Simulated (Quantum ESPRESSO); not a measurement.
The system is Mo.

```
Mo
1.0
    -1.50000    1.50000    1.50000
     1.50000   -1.50000    1.50000
     1.50000    1.50000   -1.50000
Mo
1
Direct
  0.00000 0.00000 0.00000
```

The cell was built by a generator and needn't be a form met in nature.

Program: Quantum ESPRESSO 7.5. Alike in all runs: task single point; no spin polarisation; cell as given; k mesh 18 × 18 × 18; cutoff (eV) 612; smearing methfessel-paxton 0.1 eV.

Q: Order these runs on this cell by their pressure, lowest first.
A. level PBE; potentials or basis GBRV 1.5 PBE
B. level PBEsol; potentials or basis GBRV 1.5 PBEsol
C. level LDA; potentials or basis GBRV 1.5 LDA; form of the LDA correlation PZ81

A: C (39.8 GPa), B (45.4 GPa), A (55.5 GPa).

Caveats: the pressure on the cell as given is tens of GPa.

Wall time of the runs: LDA single point, 11 s; PBE single point, 11 s; PBEsol single point, 11 s. They ran on one thread of Intel Xeon 6975P-C (Granite Rapids). This isn't a like-for-like benchmark. The hosts were shared, so the times are rough.
